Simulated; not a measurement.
# MnGa6: one candidate structure

Where does MnGa6 go from the start given, CaB6 type (Pm-3m, No. 221)?

Method: DFT PBE, scalar-relativistic, plane waves, PAW.

## 1. The system as given

Symmetry: Pm-3m, No. 221, cubic system. The conventional cell has a = 4.833 Å, b = 4.833 Å, c = 4.833 Å, α = 90.00°, β = 90.00°, γ = 90.00°. Mn (site symmetry m-3m) is surrounded by 24 Ga at 3.55 Å. Around Ga (site symmetry 4mm) lie 5 Ga at 1.93 to 2.05 Å.

As a file:

```cif
data_structure
_symmetry_space_group_name_H-M 'Pm-3m'
_symmetry_Int_Tables_number 221
_cell_length_a 4.8327
_cell_length_b 4.8327
_cell_length_c 4.8327
_cell_angle_alpha 90.000
_cell_angle_beta 90.000
_cell_angle_gamma 90.000
_cell_volume 112.87
loop_
_atom_site_label
_atom_site_type_symbol
_atom_site_symmetry_multiplicity
_atom_site_Wyckoff_symbol
_atom_site_fract_x
_atom_site_fract_y
_atom_site_fract_z
_atom_site_occupancy
Mn1 Mn 1 a 0.00000 0.00000 0.00000 1
Ga1 Ga 6 f 0.50000 0.50000 0.20000 1
```

## 2. A first look at the start

input.yaml reads:

```yaml
crystal:
  lattice:
    - [4.8327004839, 0.0, 0.0]
    - [0.0, 4.8327004839, 0.0]
    - [0.0, 0.0, 4.8327004839]
  atoms:
    - { symbol: Mn, position: [0.0, 0.0, 0.0], spin: 4.0 }
    - { symbol: Ga, position: [0.5, 0.5, 0.2] }
    - { symbol: Ga, position: [0.5, 0.5, 0.8] }
    - { symbol: Ga, position: [0.2, 0.5, 0.5] }
    - { symbol: Ga, position: [0.8, 0.5, 0.5] }
    - { symbol: Ga, position: [0.5, 0.2, 0.5] }
    - { symbol: Ga, position: [0.5, 0.8, 0.5] }
basis:
  ecutwfc: 420
kpoints:
  mp_grid: { grid: [4, 4, 4] }
hamiltonian:
  xc: pbe
scf:
  occupations: { method: gaussian, width: 0.1 }
  lower_state_search: "off"
output:
  forces: true
  stress: true
  eigenvalues: true
  populations: true
magnetization:
  spin_polarized: true
```

Launch:

```bash
> dft run input.yaml --threads 1 --pin off --max-ram 2560MiB --backend cpu --events-out ev --progress --plain --runs-dir out
```

The program printed, cut to the lines that bear on the results:

```text
[...]
SCF converged after 14 iterations
an eigenvalue changed by more than its tolerance at an iteration that met the thresholds in force, so the SCF went on 1 time: the last check found none over its tolerance
Magnetization: 5.2233 μB (49.1116 up, 43.8884 down)
Absolute magnetization: 5.2367 μB (∫|ρ↑−ρ↓|, with the PAW one-centre terms)
Spin contamination: 0.1435 ħ² per cell (⟨S²⟩ above its minimum at these occupations)
Per-site moments (μB) at R_I (Å): [(4.878181897211143, 1.4649092203254734), (0.012563947135011013, 0.7973955798435), (0.012563947135010776, 0.7973955798435), (0.012563947135010842, 0.7973955798435), (0.012563947135010575, 0.7973955798435), (0.012563947135011086, 0.7973955798435), [...]
Free energy (F): -26573.385218 eV
[...]
E sigma→0 (E₀):  -26573.375765 eV
Entropy (-TS):   -0.018907 eV (-2.701 meV/atom)
Fermi energy:    12.051541 eV
[...]
--- Forces (eV/Å), atoms counted from 1 ---
  atom   1  Mn    -0.00000000     0.00000000     0.00000000
  atom   2  Ga     0.00000000     0.00000000    -8.41196921
  atom   3  Ga     0.00000000     0.00000000     8.41196921
  atom   4  Ga    -8.41196921     0.00000000     0.00000000
  atom   5  Ga     8.41196921    -0.00000000     0.00000000
  atom   6  Ga    -0.00000000    -8.41196921     0.00000000
  atom   7  Ga     0.00000000     8.41196921     0.00000000
[...]
--- Stress (GPa, compression-positive) ---
       98.904589       0.000000      -0.000000
        0.000000      98.904589       0.000000
        0.000000       0.000000      98.904589
  P = ⅓ Tr σ = 98.9046 GPa (989.046 kbar)
--- Band table (eV; the first three rows and the last of 20) ---
[...]
--- Löwdin populations: 7 sites ---
  site symbol       q [e]    m [muB]
     0     Mn     13.9734     5.0184
     1     Ga     13.1280     0.0301
     2     Ga     13.1280     0.0301
     3     Ga     13.1280     0.0301
     4     Ga     13.1280     0.0301
     5     Ga     13.1280     0.0301
     6     Ga     13.1280     0.0301
  spilling = 0.002779 (of n_electrons = 93.000000)
```

Wall time 17 s (1 thread of Intel Xeon Platinum 8375C at 2.90GHz (Ice Lake), shared host); peak memory 0.52 GiB.

Per atom:

```
atom  moment in the atom's sphere (μB)  Löwdin electrons
 Mn1                              4.88             13.97
 Ga2                              0.01             13.13
 Ga3                              0.01             13.13
 Ga4                              0.01             13.13
 Ga5                              0.01             13.13
 Ga6                              0.01             13.13
 Ga7                              0.01             13.13
```

The Löwdin counts miss 0.26 of the 93 electrons, which the atomic orbitals do not span, so they are no charges.

The probe gives pressure 98.9 GPa, largest force 8.41 eV/Å, gap on this mesh none (metal). With stress or forces this large, a rough relaxation on a coarse mesh goes ahead of the careful one.

## 3. Rough relaxation on the coarse mesh

input.yaml, as its differences from that of step 2:

```diff
@@ -6,3 +6,3 @@
   atoms:
-    - { symbol: Mn, position: [0.0, 0.0, 0.0], spin: 4.0 }
+    - { symbol: Mn, position: [0.0, 0.0, 0.0], spin: 5.37 }
     - { symbol: Ga, position: [0.5, 0.5, 0.2] }
@@ -29 +29,6 @@
   spin_polarized: true
+relax:
+  adjacent_minimum: "off"
+  f_tol: 0.04
+  max_steps: 70
+  cell: { stress_tol: 0.4 }
```

Launch:

```bash
> dft run input.yaml --threads 1 --pin off --max-ram 2560MiB --backend cpu --events-out ev --progress --plain --runs-dir out
```

The program printed:

```text
Warning: RAYON_NUM_THREADS=1 ignored (pool sized by the plan → 1); use --threads N
Engine: dft, x86_64-unknown-linux-gnu
Pseudopotentials: kind: paw
Pseudopotential: Mn, paw, valence charge 15, recommended cutoff 420 eV (normal), Mn.paw
Pseudopotential: Ga, paw, valence charge 13, recommended cutoff 420 eV (normal), Ga.paw
Functional definition: PBE
  parameter kappa = 0.804
  parameter beta = 0.06672455060314922
  exchange = pbe_x(kappa = kappa, mu = beta*pi^2/3)
  correlation = pbe_c(beta = beta)
Crystal: 7 atoms, lattice volume = 112.868 Å³
Basis set: ecut = 420 eV, 2205 PW (Γ), exchange–correlation on 72×72×72 points (8 copies of the dense FFT grid, shifted against one another)
Bands: 60, of which v1, the nominal top of the filled ones, is band 47 counted from 1 (46 counted from 0)
Symmetry: 48 space group operations
Space group: Pm-3m (ITA 221), of the structure as read, at distance tolerance 4.8e-5 Å
Magnetic group: BNS 221.92 (UNI 1594), of the structure as read, at distance tolerance 4.8e-5 Å
k-points: 10 of 64
Non-local potential: Mn, projectors of the file, l = 0: 3, l = 1: 2, l = 2: 3, l = 3: 1
Non-local potential: Ga, projectors of the file, l = 0: 2, l = 1: 2, l = 2: 3, l = 3: 1
PAW form: soft (Blöchl's): semilocal exchange-correlation on the pseudo side does not see the compensation charge
PAW one-centre angular grid: Mn, 590 points (default); XC on 64 Gauss nodes
PAW one-centre angular grid: Ga, 590 points (default); XC on 64 Gauss nodes
Initial density: superposition of atomic densities (chi_scale 0.1, normalization cell)
Starting moments: Σ|m| = 5.37 μB on 1 of 7 sites
Initial wavefunctions: pseudopotential atomic-orbital guess
Functional: x = pbe(κ = 0.804, μ = 0.2195149727645171), c = pbe(β = 0.06672455060314922)
SCF iter   1: F=—  HF=-26576.430460 eV  |F-HF|=—  |Δ(HF+E_count)|=         —  Δρ=4.19e-2 (↑4.04e-2 ↓4.19e-2)  dr2=1.33e1  dr2_m=3.29e-1  M=5.027 μB ∫|m|=5.052 μB  β_m=0.30  ethr=3.10e-3  ⟨swp⟩=6.3  Hψ=5226  notcnv=0  defer=1
preconditioner: auto → Kerker (q_TF=auto, 2.642 Å⁻¹)  [metal: Δε(μ)=0.072 eV  Ē_g=17.881 eV  σ=0.100 eV  W_gap=0.35  n_scr=32 (ndim 8)  ℏωp=32.2 eV  f_vac=0.000  D(μ)=1.56/eV (n_scr^D=6)]
spin=Collinear: Kerker preconditioning applied to the charge; magnetization (m = ρ↑ − ρ↓) channel mixes plain (no charge-response kernel on spin).
SCF iter   2: F=—  HF=-26575.247616 eV  |F-HF|=—  |Δ(HF+E_count)|=    1.18e0  Δρ=3.23e-2 (↑3.02e-2 ↓3.23e-2)  dr2=8.61e0  dr2_m=1.84e-1  M=5.020 μB ∫|m|=5.123 μB  β_m=0.30  ethr=3.10e-3  ⟨swp⟩=2.0  Hψ=1535  notcnv=0  defer=109
preconditioner: auto → Resta (q_TF=auto, 2.642 Å⁻¹)  ε∞=4.3  [insulator: Δε(μ)=0.102 eV  Ē_g=17.811 eV  σ=0.100 eV  W_gap=0.53  n_scr=32 (ndim 8)  ℏωp=32.2 eV  f_vac=0.000  D(μ)=1.58/eV (n_scr^D=6)  ε∞_Penn≈4.3]
spin=Collinear: Resta preconditioning applied to the charge; magnetization (m = ρ↑ − ρ↓) channel mixes plain (no charge-response kernel on spin).
SCF iter   3: F=—  HF=-26573.294987 eV  |F-HF|=—  |Δ(HF+E_count)|=    1.95e0  Δρ=3.62e-2 (↑1.25e-2 ↓3.62e-2)  dr2=1.10e0  dr2_m=4.98e-1  M=4.785 μB ∫|m|=4.797 μB  β_m=0.30  ethr=3.10e-3  ⟨swp⟩=3.4  Hψ=2246  notcnv=0  defer=110
SCF iter   4: F=—  HF=-26573.298825 eV  |F-HF|=—  |Δ(HF+E_count)|=   3.84e-3  Δρ=1.13e-2 (↑1.13e-2 ↓1.04e-2)  dr2=2.75e-1  dr2_m=9.30e-2  M=5.094 μB ∫|m|=5.110 μB  β_m=1.00  ethr=1.18e-3  ⟨swp⟩=2.5  Hψ=1693  notcnv=0  defer=84
SCF iter   5: F=—  HF=-26573.390761 eV  |F-HF|=—  |Δ(HF+E_count)|=   9.19e-2  Δρ=5.77e-3 (↑5.77e-3 ↓4.81e-3)  dr2=1.55e-1  dr2_m=2.81e-3  M=5.270 μB ∫|m|=5.283 μB  β_m=1.00  ethr=2.95e-4  ⟨swp⟩=2.0  Hψ=1498  notcnv=0  defer=84
SCF iter   6: F=—  HF=-26573.385264 eV  |F-HF|=—  |Δ(HF+E_count)|=   5.50e-3  Δρ=2.75e-3 (↑2.75e-3 ↓1.85e-3)  dr2=3.46e-2  dr2_m=4.12e-4  M=5.301 μB ∫|m|=5.314 μB  β_m=1.00  ethr=1.67e-4  ⟨swp⟩=2.0  Hψ=1711  notcnv=0  defer=84
SCF iter   7: F=—  HF=-26573.389962 eV  |F-HF|=—  |Δ(HF+E_count)|=   4.70e-3  Δρ=4.70e-3 (↑1.11e-3 ↓4.70e-3)  dr2=4.88e-2  dr2_m=5.26e-3  M=5.198 μB ∫|m|=5.215 μB  β_m=0.30  ethr=3.72e-5  ⟨swp⟩=2.0  Hψ=1885  notcnv=0  defer=84
SCF iter   8: F=—  HF=-26573.386315 eV  |F-HF|=—  |Δ(HF+E_count)|=   3.65e-3  Δρ=1.86e-3 (↑7.46e-4 ↓1.86e-3)  dr2=8.39e-3  dr2_m=1.33e-3  M=5.228 μB ∫|m|=5.244 μB  β_m=1.00  ethr=3.72e-5  ⟨swp⟩=2.0  Hψ=1308  notcnv=0  defer=84
SCF iter   9: F=—  HF=-26573.385356 eV  |F-HF|=—  |Δ(HF+E_count)|=   9.59e-4  Δρ=4.31e-4 (↑4.31e-4 ↓4.10e-4)  dr2=1.16e-4  dr2_m=1.66e-4  M=5.236 μB ∫|m|=5.252 μB  β_m=1.00  ethr=9.02e-6  ⟨swp⟩=1.7  Hψ=1198  notcnv=0  defer=84
SCF iter  10: F=—  HF=-26573.385263 eV  |F-HF|=—  |Δ(HF+E_count)|=   9.32e-5  Δρ=3.07e-4 (↑1.23e-4 ↓3.07e-4)  dr2=3.23e-4  dr2_m=1.56e-5  M=5.232 μB ∫|m|=5.248 μB  β_m=0.30  ethr=1.24e-7  ⟨swp⟩=2.0  Hψ=2013  notcnv=0  defer=84
SCF iter  11: F=—  HF=-26573.385215 eV  |F-HF|=—  |Δ(HF+E_count)|=   4.79e-5  Δρ=1.35e-4 (↑5.14e-5 ↓1.35e-4)  dr2=2.62e-5  dr2_m=4.58e-6  M=5.233 μB ∫|m|=5.249 μB  β_m=0.30  ethr=1.24e-7  ⟨swp⟩=2.0  Hψ=2042  notcnv=0  defer=84
Mixer restart at iter 11: flushing history
spin-set hold released at iteration 11 (site moments contracting): the magnetisation degrees of freedom join the quasi-Newton model from the next iteration; the mixer history was flushed
SCF iter  12: F=—  HF=-26573.385201 eV  |F-HF|=—  |Δ(HF+E_count)|=   1.43e-5  Δρ=1.76e-4 (↑9.42e-5 ↓1.76e-4)  dr2=8.01e-6  dr2_m=1.79e-5  M=5.231 μB ∫|m|=5.247 μB  β_m=0.65  ethr=2.82e-8  ⟨swp⟩=2.0  Hψ=1870  notcnv=0  defer=84
SCF iter  13: F=—  HF=-26573.385261 eV  |F-HF|=—  |Δ(HF+E_count)|=   6.01e-5  Δρ=1.28e-4 (↑1.28e-4 ↓2.72e-5)  dr2=1.62e-5  dr2_m=5.69e-6  M=5.226 μB ∫|m|=5.242 μB  β_m=0.70  ethr=8.61e-9  ⟨swp⟩=2.6  Hψ=2116  notcnv=0  defer=84
SCF iter  14: F=—  HF=-26573.385231 eV  |F-HF|=—  |Δ(HF+E_count)|=   3.02e-5  Δρ=2.39e-4 (↑5.58e-5 ↓2.39e-4)  dr2=1.21e-4  dr2_m=1.10e-5  M=5.221 μB ∫|m|=5.237 μB  β_m=0.70  ethr=8.61e-9  ⟨swp⟩=2.3  Hψ=2055  notcnv=0  defer=84
SCF iter  15: F=—  HF=-26573.385219 eV  |F-HF|=—  |Δ(HF+E_count)|=   1.22e-5  Δρ=2.25e-5 (↑2.25e-5 ↓1.12e-5)  dr2=7.21e-7  dr2_m=8.36e-8  M=5.224 μB ∫|m|=5.240 μB  β_m=0.62  ethr=8.61e-9  ⟨swp⟩=2.0  Hψ=2004  notcnv=0  defer=84
SCF iter  16: F=-26573.385218 eV  HF=-26573.385218 eV  |F-HF|=3.08e-8  |Δ(HF+E_count)|=   2.02e-7  Δρ=8.01e-6 (↑5.44e-6 ↓8.01e-6)  dr2=6.55e-8  dr2_m=3.19e-8  M=5.224 μB ∫|m|=5.240 μB  ethr=1.08e-10  ⟨swp⟩=10.0  Hψ=6203  notcnv=0
SCF 1 converged in 16 iterations: F = -26573.385218 eV  dr2 = 6.55e-8
relax step   1: F+E_penalty+E_count = -26573.38521836 eV  Δ(F+E_penalty+E_count) = +0.000e0 eV  max|allowed force component| = 8.412e0 eV/Å  Δτ_max = 0.0000 Å  P = +98.905 GPa  Ω = 112.868 Å³  (16 SCF iters, dr2 threshold 1.00e-7 eV, accepted)
[... from here on, the SCF cycles and remarks between the steps are left out ...]
relax step   2: F+E_penalty+E_count = -26582.35071263 eV  Δ(F+E_penalty+E_count) = -8.965e0 eV  max|allowed force component| = 1.189e0 eV/Å  Δτ_max = 0.0344 Å  P = +54.556 GPa  Ω = 130.185 Å³  energy of the carried Pulay correction = -1.248e-2 eV  (10 SCF iters, dr2 threshold 7.00e-7 eV, accepted)
relax step   3: F+E_penalty+E_count = -26587.11928173 eV  Δ(F+E_penalty+E_count) = -4.769e0 eV  max|allowed force component| = 1.498e0 eV/Å  Δτ_max = 0.0101 Å  P = +29.291 GPa  Ω = 149.293 Å³  energy of the carried Pulay correction = -2.435e-2 eV  (12 SCF iters, dr2 threshold 7.00e-7 eV, accepted)
relax step   4: F+E_penalty+E_count = -26589.70753698 eV  Δ(F+E_penalty+E_count) = -2.588e0 eV  max|allowed force component| = 3.977e-1 eV/Å  Δτ_max = 0.0057 Å  P = +11.341 GPa  Ω = 170.082 Å³  energy of the carried Pulay correction = -3.549e-2 eV  (12 SCF iters, dr2 threshold 7.00e-7 eV, accepted)
relax step   5: F+E_penalty+E_count = -26590.27910345 eV  Δ(F+E_penalty+E_count) = -5.716e-1 eV  max|allowed force component| = 8.343e-2 eV/Å  Δτ_max = 0.0011 Å  P = +0.100 GPa  Ω = 186.526 Å³  energy of the carried Pulay correction = -4.324e-2 eV  (12 SCF iters, dr2 threshold 7.00e-7 eV, accepted)
relax step   6: F+E_penalty+E_count = -26590.27937635 eV  Δ(F+E_penalty+E_count) = -2.729e-4 eV  max|allowed force component| = 4.347e-2 eV/Å  Δτ_max = 0.0007 Å  P = -0.006 GPa  Ω = 186.675 Å³  energy of the carried Pulay correction = -4.331e-2 eV  (5 SCF iters, dr2 threshold 4.35e-7 eV, accepted)
relax step   7: F+E_penalty+E_count = -26590.27950115 eV  Δ(F+E_penalty+E_count) = -1.248e-4 eV  max|allowed force component| = 1.032e-5 eV/Å  Δτ_max = 0.0007 Å  P = -0.000 GPa  Ω = 186.654 Å³  energy of the carried Pulay correction = -4.330e-2 eV  (5 SCF iters, dr2 threshold 1.18e-7 eV, accepted)
relax step   8: F+E_penalty+E_count = -26591.14558451 eV  Δ(F+E_penalty+E_count) = -8.661e-1 eV  max|allowed force component| = 2.037e-2 eV/Å  Δτ_max = 0.0000 Å  P = +7.452 GPa  Ω = 186.654 Å³  stress off target by 7.45e0 GPa  SCF on the basis re-selected at this cell (its energy is not comparable with the rows above)  (14 SCF iters)
relax step   9: F+E_penalty+E_count = -26591.58389309 eV  Δ(F+E_penalty+E_count) = -4.383e-1 eV  max|allowed force component| = 1.978e-2 eV/Å  Δτ_max = 0.0023 Å  P = +3.801 GPa  Ω = 199.487 Å³  energy of the carried Pulay correction = -4.192e-3 eV  (12 SCF iters, dr2 threshold 7.00e-7 eV, accepted)
relax step  10: F+E_penalty+E_count = -26591.78086828 eV  Δ(F+E_penalty+E_count) = -1.970e-1 eV  max|allowed force component| = 6.355e-2 eV/Å  Δτ_max = 0.0068 Å  P = -0.719 GPa  Ω = 225.274 Å³  energy of the carried Pulay correction = -1.752e-2 eV  (13 SCF iters, dr2 threshold 7.00e-7 eV, accepted)
relax step  11: F+E_penalty+E_count = -26591.79587353 eV  Δ(F+E_penalty+E_count) = -1.501e-2 eV  max|allowed force component| = 1.941e-2 eV/Å  Δτ_max = 0.0021 Å  P = -0.103 GPa  Ω = 220.665 Å³  energy of the carried Pulay correction = -1.514e-2 eV  (9 SCF iters, dr2 threshold 7.00e-7 eV, accepted)
relax step  12: F+E_penalty+E_count = -26591.80471291 eV  Δ(F+E_penalty+E_count) = -8.839e-3 eV  max|allowed force component| = 1.804e-2 eV/Å  Δτ_max = 0.0000 Å  P = -0.113 GPa  Ω = 220.665 Å³  stress off target by 1.13e-1 GPa  SCF on the basis re-selected at this cell (its energy is not comparable with the rows above)  (11 SCF iters)
basis re-selected at this cell: Δ(F+E_penalty+E_count) = -8.839e-3 eV, ΔP = -0.010 GPa vs the last step (what re-selecting the basis moved, of the pressure what is left beyond the Pulay correction that the steps carried, after the strain that the cell walked since its last selection, with what the two solves' SCF thresholds leave and, on support functions, any second-order correction that the steps lacked; it is no measure of the basis error at this ecutwfc). The dense FFT grid was sized anew with the basis: this SCF ran on 45×45×45 points, the steps before it on 40×40×40, so part of this shift can come from that change (see relax.cell in the input reference). This SCF's stress stands 1.13e-1 GPa from its target on what of the cell is left free (relax.cell.stress_tol is 4.00e-1 GPa) and its largest allowed force component is 1.80e-2 eV/Å (relax.f_tol is 4.00e-2 eV/Å): within both
SCF converged after 11 iterations
Magnetization: 5.5708 μB (49.2854 up, 43.7146 down)
Absolute magnetization: 5.6015 μB (∫|ρ↑−ρ↓|, with the PAW one-centre terms)
Spin contamination: 0.2984 ħ² per cell (⟨S²⟩ above its minimum at these occupations)
Per-site moments (μB) at R_I (Å): [(5.403098530063143, 1.8282032752116195), (0.006031603810380506, 0.9707172101788685), (0.006031603810380839, 0.9707172101788685), (0.006031603810380822, 0.9707172101788685), (0.006031603810380768, 0.9707172101788685), (0.006031603810380651, 0.9707172101788685), (0.006031603810381141, 0.9707172101788685)]
Free energy (F): -26591.804713 eV
Harris-Foulkes:  -26591.804713 eV  (|F-HF|=7.28e-11)
Internal energy: -26591.769900 eV  (E = F + TS)
E sigma→0 (E₀):  -26591.787306 eV
Entropy (-TS):   -0.034813 eV (-4.973 meV/atom)
Fermi energy:    4.139829 eV
--- Per-component energies (eV) ---
  E_band       = -1036.748031
  E_kinetic    = 982.838235
  E_local      = -18361.616837  (includes V_loc(G=0)·N_el)
  E_nonlocal   = 2790.529911
  E_hartree    = 8393.621637
  E_xc         = -520.464685
  E_vxc        = -482.185011  (∫ρ·V_xc dr)
  E_paw        = -13226.404063  (= ΣΔE_a)
  E_vpaw       = -2753.555627  (= ΣTr[D̂ρ^β])
  E_aug_tail   = -0.000661  (compensation charges beyond the density's cutoff)
  E_ewald      = -6650.273437
  E_smearing   = -0.034813  (= −TS)
  E_closure    = 0.000000  (closes the sum)
  Σ components = -26591.804713   (vs F -26591.804713, Δ=0.00e0)
--- Forces (eV/Å), atoms counted from 1 ---
  atom   1  Mn    -0.00000000     0.00000000     0.00000000
  atom   2  Ga    -0.00000000    -0.00000000    -0.01804387
  atom   3  Ga     0.00000000     0.00000000     0.01804387
  atom   4  Ga    -0.01804387    -0.00000000    -0.00000000
  atom   5  Ga     0.01804387     0.00000000     0.00000000
  atom   6  Ga    -0.00000000    -0.01804387     0.00000000
  atom   7  Ga     0.00000000     0.01804387    -0.00000000
  max |Σ_I F_I| component: 4.63e-18 eV/Å
--- Stress (GPa, compression-positive) ---
       -0.113286       0.000000      -0.000000
        0.000000      -0.113286      -0.000000
       -0.000000      -0.000000      -0.113286
  P = ⅓ Tr σ = -0.1133 GPa (-1.133 kbar)
--- Band table (eV; the first three rows and the last of 20) ---
  k-point 0 ↑: bands = ["-78.9277", "-47.6715", "-47.6715", "-47.6715", "-10.9701", "-10.6181", "-10.6181", "-10.6181", "-10.5583", "-10.5583", "-10.5108", "-10.5108", "-10.5108", "-10.5072", "-10.5072", "-10.5072", "-10.4679", "-10.4679", "-10.4611", "-10.3078", "-10.3078", "-10.3078", "-10.2463", "-10.2463", "-10.2384", "-10.2384", "-10.2384", "-10.1873", "-10.0908", "-10.0908", "-10.0908", "-10.0084", "-10.0084", "-10.0084", "-5.6266", "-0.9163", "-0.9163", "-0.5885", "-0.5885", "-0.5885", "0.0999", "0.0999", "0.1326", "0.1326", "0.1326", "0.7453", "2.9790", "4.9778", "4.9778", "4.9778", "6.1212", "6.1212", "6.1212", "6.3467", "6.3467", "6.3467", "9.2434", "9.2434", "9.4466", "9.4466"]
[... 3 lines left out ...]
--- Relaxed structure (10 steps of the walk, 10 accepted, 2 SCFs on fresh bases) ---
  F+E_penalty+E_count = -26591.80471291 eV   max|allowed force component| = 1.804e-2 eV/Å   (the final SCF, on the basis selected at the relaxed cell)
  cell:  # Å, volume = 220.6650 Å³
    - [6.042887301144542, 1.0266610927501743e-33, -2.3106143890083323e-33]
    - [7.703218233292593e-33, 6.042887301144542, 0.0]
    - [-5.39210230002791e-33, -5.135813185032629e-34, 6.042887301144542]
  atoms:
    - { symbol: Mn, position: [-2.5639664639973268e-20, -5.480478316794132e-19, -4.2946438271954015e-19] }
    - { symbol: Ga, position: [0.5, 0.5, 0.19471270318181755] }
    - { symbol: Ga, position: [0.5, 0.5, 0.8052872968181826] }
    - { symbol: Ga, position: [0.19471270318181755, 0.5, 0.5] }
    - { symbol: Ga, position: [0.8052872968181826, 0.5, 0.5] }
    - { symbol: Ga, position: [0.5, 0.19471270318181755, 0.5] }
    - { symbol: Ga, position: [0.5, 0.8052872968181826, 0.5] }
--- Löwdin populations: 7 sites ---
  site symbol       q [e]    m [muB]
     0     Mn     14.2342     5.5203
     1     Ga     13.1002     0.0053
     2     Ga     13.1002     0.0053
     3     Ga     13.1002     0.0053
     4     Ga     13.1002     0.0053
     5     Ga     13.1002     0.0053
     6     Ga     13.1002     0.0053
  spilling = 0.001767 (of n_electrons = 93.000000)
```

Run time: 3.6 min. Hardware: 1 thread of Intel Xeon Platinum 8375C at 2.90GHz (Ice Lake), shared host; peak memory 0.69 GiB.

Step by step:

```
step  E - E(step 1) (eV/cell)  largest force component (eV/Å)  pressure (GPa)  volume (Å³)
   1                   0.0000                          8.4119           98.91       112.87
   2                  -8.9655                          1.1892           54.56       130.18
   3                 -13.7341                          1.4978           29.29       149.29
   4                 -16.3223                          0.3977           11.34       170.08
   5                 -16.8939                          0.0834            0.10       186.53
   6                 -16.8942                          0.0435           -0.01       186.67
   7                 -16.8943                          0.0000            0.00       186.65
   8                 -17.7604                          0.0204            7.45       186.65
   9                 -18.1987                          0.0198            3.80       199.49
  10                 -18.3957                          0.0636           -0.72       225.27
  11                 -18.4107                          0.0194           -0.10       220.66
  12                 -18.4195                          0.0180           -0.11       220.66
```

Step 1 is the start. Steps 8, 12 each repeat the geometry before them on a plane-wave basis chosen anew, so the energy can jump there without any move.

|  | before | after | change |
| --- | --- | --- | --- |
| a (Å) | 4.833 | 6.043 | +25.0 % |
| b (Å) | 4.833 | 6.043 | +25.0 % |
| c (Å) | 4.833 | 6.043 | +25.0 % |
| volume (Å³/atom) | 16.12 | 31.52 | +95.5 % |
| shortest distance (Å) | 1.933 | 2.353 | +21.7 % |
| space group (0.01 Å) | Pm-3m | Pm-3m | same |

Forces and stress were held to the start's 48 operations: a distortion of lower symmetry was not tested.

Site by site:

```
atom  moment in the atom's sphere (μB)  Löwdin electrons
 Mn1                              5.40             14.23
 Ga2                              0.01             13.10
 Ga3                              0.01             13.10
 Ga4                              0.01             13.10
 Ga5                              0.01             13.10
 Ga6                              0.01             13.10
 Ga7                              0.01             13.10
```

The Löwdin counts miss 0.16 of the 93 electrons, which the atomic orbitals do not span, so they are no charges.

(Continued in part 2 of 2.)
